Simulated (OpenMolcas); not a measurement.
**A workflow on BBrF (SMILES F[B]Br)**

Wanted: the energy (doublet BBrF, ROHF/ANO-S-MB), then the energy (doublet BBrF, CASSCF(5,4)/ANO-S-VDZP), then the energy (doublet BBrF, CASPT2(5,4)/ANO-S-VDZP), then the energy (doublet BBrF, CASPT2(5,4)/ANO-S-VDZP) of BBrF. 

The results are computed with OpenMolcas 26.06.

### Step 1. The molecule

The species is BBrF (3 atoms), meant as a doublet with charge 0. As SMILES, `F[B]Br`. Geometry: relaxed at GFN2-xTB.

Bond lengths: F1–B2 1.311 Å, B2–Br3 1.878 Å. Angles: F1–B2–Br3 118.2°.

### Step 2. A single-point energy at ROHF/ANO-S-MB (run 1)

step1.inp

```
&GATEWAY
 Coord
 3
 bohr
 F     -0.67355508     2.34516902    -0.12895491
 B      0.82178520     0.47585194     0.50682455
 Br    -0.14823012    -2.82102095    -0.37786964
 Basis=ANO-S-MB
 Group=NoSym

&SEWARD

&SCF
 UHF
 Spin=2
 PrOrbitals=0

&RASSCF
 FileOrb=$Project.UnaOrb
 Spin=2
 Nactel=1 0 0
 Inactive=24
 Ras2=1
 OutOrbitals=Canonical
 OrbListing=Nothing
```

The run is started by

```console
$ export MOLCAS_MEM=1860
$ pymolcas step1.inp > step1.log
```

The log of the run:

```text
--- Start Module: gateway ---
[...]
--- Stop Module: gateway /rc=_RC_ALL_IS_WELL_ ---
[...]
      Basis functions           28
[...]
--- Start Module: scf ---
[...]
       Convergence after  11 Iterations
[...]
::    Total SCF energy                              -2696.4136300791
[...]
      Total spin, S                                     0.5016588634
[...]
--- Stop Module: scf /rc=_RC_ALL_IS_WELL_ ---
[...]
--- Start Module: rasscf ---
[...]
      Number of active orbitals                  1
[...]
      Spin quantum number                      0.5
[...]
      Active orbitals                            1
[...]
      Number of CSFs                             1
[...]
      Number of root(s) required                 1
[...]
      Convergence after  7 iterations
[...]
      printout of CI-coefficients larger than  0.05 for root  1
      energy=   -2696.412968
      conf/sym  1     Coeff  Weight
             1  u   1.00000 1.00000
      Natural orbitals and occupation numbers for root  1
      sym 1:   1.000000
      ************************************************************************************************************************
      *                                                    Final results                                                     *
[...]
::    RASSCF root number  1 Total energy:  -2696.41296781
[...]
      Total electronic charge=   49.000000
      Total            charge=   -0.000000
[...]
      Dipole Moment (debye):
      Origin of the operator (angstrom)=   -0.0750   -0.8397   -0.1297
                   X=  5.1251E-01               Y= -6.2814E-02               Z=  2.7842E-01           Total=  5.8663E-01
      Quadrupole Moment (debye*angstrom):
[...]
--- Stop Module: rasscf /rc=_RC_ALL_IS_WELL_ ---
[...]
```

It took 4.8 s on 1 thread of AMD EPYC 7R43 (Zen 3), shared host; peak memory 0.37 GiB.

### Step 3. A single-point energy at CASSCF(5,4)/ANO-S-VDZP (RICD fitting) (run 2)

step2.inp

```
* BBrF CASSCF
>>> EXPORT MOLCAS_PRINT=2

&GATEWAY
  Coord
  3
  bohr
  F     -0.67355508     2.34516902    -0.12895491
  B      0.82178520     0.47585194     0.50682455
  Br    -0.14823012    -2.82102095    -0.37786964
  Basis=ANO-S-MB
  Group=NoSym

&SEWARD

&RASSCF
  FileOrb=$CurrDir/step1.RasOrb
  Alter=1
  1 21 24
  Spin=2
  Nactel=5 0 0
  Inactive=22
  Ras2=4
  OrbListing=Nothing
>>> COPY $Project.RunFile RUNFIL1
>>> COPY $Project.RasOrb INPORB

&GATEWAY
  Coord
  3
  bohr
  F     -0.67355508     2.34516902    -0.12895491
  B      0.82178520     0.47585194     0.50682455
  Br    -0.14823012    -2.82102095    -0.37786964
  Basis=ANO-S-VDZP
  Group=NoSym
  RICD

&SEWARD
>>> COPY $Project.RunFile RUNFIL2

&EXPBAS

&RASSCF
  FileOrb=$Project.ExpOrb
  Spin=2
  Nactel=5 0 0
  Inactive=22
  Ras2=4
  OrbListing=Nothing
```

The run is started by

```console
$ export MOLCAS_MEM=1860
$ pymolcas step2.inp > step2.log
```

The log of the run:

```text
--- Start Module: gateway ---
[...]
--- Stop Module: gateway /rc=_RC_ALL_IS_WELL_ ---
[...]
      Basis functions           28
[...]
      Number of active orbitals                  4
[...]
      Spin quantum number                      0.5
[...]
      Active orbitals                            4
[...]
      Number of CSFs                            20
[...]
      Number of root(s) required                 1
[...]
      Convergence after  8 iterations
[...]
      printout of CI-coefficients larger than  0.05 for root  1
      energy=   -2696.418730
      conf/sym  1111     Coeff  Weight
             1  22u0  -0.99691 0.99383
            12  20u2  -0.05692 0.00324
      Natural orbitals and occupation numbers for root  1
      sym 1:   1.996313   1.992714   1.000000   0.010972
      ************************************************************************************************************************
      *                                                    Final results                                                     *
[...]
::    RASSCF root number  1 Total energy:  -2696.41872980
[...]
      Basis functions           55
[...]
--- Start Module: expbas ---
[...]
--- Stop Module: expbas /rc=_RC_ALL_IS_WELL_ ---
--- Start Module: rasscf ---
[...]
      Convergence after 34 iterations
[...]
      Natural orbitals and occupation numbers for root  1
      sym 1:   1.998381   1.983241   1.001487   0.016890
      ************************************************************************************************************************
      *                                                    Final results                                                     *
[...]
::    RASSCF root number  1 Total energy:  -2696.63031458
[...]
      Total electronic charge=   49.000000
      Total            charge=   -0.000000
[...]
      Dipole Moment (debye):
      Origin of the operator (angstrom)=   -0.0750   -0.8397   -0.1297
                   X=  3.8601E-01               Y= -2.0060E-01               Z=  1.9364E-01           Total=  4.7617E-01
      Quadrupole Moment (debye*angstrom):
[...]
--- Stop Module: rasscf /rc=_RC_ALL_IS_WELL_ ---
[...]
```

It took 11 s on 1 thread of AMD EPYC 7R43 (Zen 3), shared host; peak memory 0.37 GiB.

Run 3 isn't shown in full; the table further down has it.

### Step 4. The distorted shape: the energy at CASPT2(5,4)/ANO-S-VDZP (RICD fitting, ipea shift 0.25 Eh, pt2 variant SS) (run 4)

step4.input

```
* BBrF CASPT2
&GATEWAY
Coord
3
angstrom
F       -1.543390       2.724823      -0.572904
B        0.434870       0.251810       0.268200
Br      -0.078440      -1.492820      -0.199960
Basis = ANO-S-VDZP
Group = NoSym
RICD
&SEWARD
&RASSCF
FileOrb = $CurrDir/step2.RasOrb
Spin = 2
Nactel = 5 0 0
Inactive = 22
Ras2 = 4
OrbListing = Nothing
&CASPT2
Imaginary = 0.2
```

The run is started by

```console
$ export MOLCAS_MEM=1860
$ pymolcas step4.input > step4.log
```

The log of the run:

```text
--- Start Module: gateway ---

                                              &GATEWAY

                       available to each process: 1.9 GB of memory, 1 thread

++    Symmetry information:
      ---------------------

                    Character Table for C1

                             E
                    a        1  x, y, xy, Rz, z, xz, Ry, yz, Rx, I
--

++    Basis set information:
      ----------------------

      Basis set label: F.ANO-S...3S2P1D.

      Electronic valence basis set:
      ------------------
      Associated Effective Charge   9.000000 au
      Associated Actual Charge      9.000000 au
      Nuclear Model: Point charge

[... 117 lines left out ...]
      Nuclear repulsion energy =   93.78649533
[... 78 lines left out ...]
      No convergence after200 iterations
[... 10 lines left out ...]
      printout of CI-coefficients larger than  0.05 for root  1
[... 1 line left out ...]
      conf/sym  1111     Coeff  Weight
[... 7 lines left out ...]
      *                                                    Final results                                                     *
[... 6 lines left out ...]
      RASSCF energy for state  1                  -2696.47488137
[... 12 lines left out ...]
::    RASSCF root number  1 Total energy:  -2696.47488137
[... 29 lines left out ...]
      Dipole Moment (debye):
[... 76 lines left out ...]
--

      Average orbitals are written to the RASORB file
      Natural orbitals for root   1 are written to the RASORB.1 file
      Spin density orbitals for root   1 are written to the SPDORB.1 file

--- Stop Module: rasscf /rc=_RC_NOT_CONVERGED_ ---
--- Module rasscf spent 20 seconds ---

.#######################.
.# Convergence problem #.
.#######################.

    Timing: Wall=23.46 User=20.50 System=2.50
```

Wall time 24 s (1 thread of AMD EPYC 7R43 (Zen 3), shared host); peak memory 0.14 GiB.

The run stopped without converging.

### Step 5. Overview of the runs

```tsv
run	level	frozen core orbitals	integral approximation	partner	energy (Eh)	dipole moment (D) of the reference	wall time
1	ROHF/ANO-S-MB	–	none	base	-2696.412968	0.59	4.8 s
2	CASSCF(5,4)/ANO-S-VDZP (RICD fitting)	–	RICD	base	-2696.630315	0.48	11 s
3	CASPT2(5,4)/ANO-S-VDZP (RICD fitting, ipea shift 0.25 Eh, pt2 variant SS)	16	RICD	base	-2696.979518	0.48	5.4 s
4	CASPT2(5,4)/ANO-S-VDZP (RICD fitting, ipea shift 0.25 Eh, pt2 variant SS)	default	RICD	F1–B2 3.28 Å	not converged	–	24 s
```

### Step 6. Outcome

| quantity | value |
| --- | --- |
| run 3, CASPT2(5,4)/ANO-S-VDZP: total energy | -2696.97952 Eh |
| run 3, CASPT2(5,4)/ANO-S-VDZP: dipole moment (CASSCF density) | 0.48 D |

In words: In run 1 the basis is minimal, so the values are rough. All runs together took 45 s, the longest 24 s. 1 of the 4 runs did not end normally.
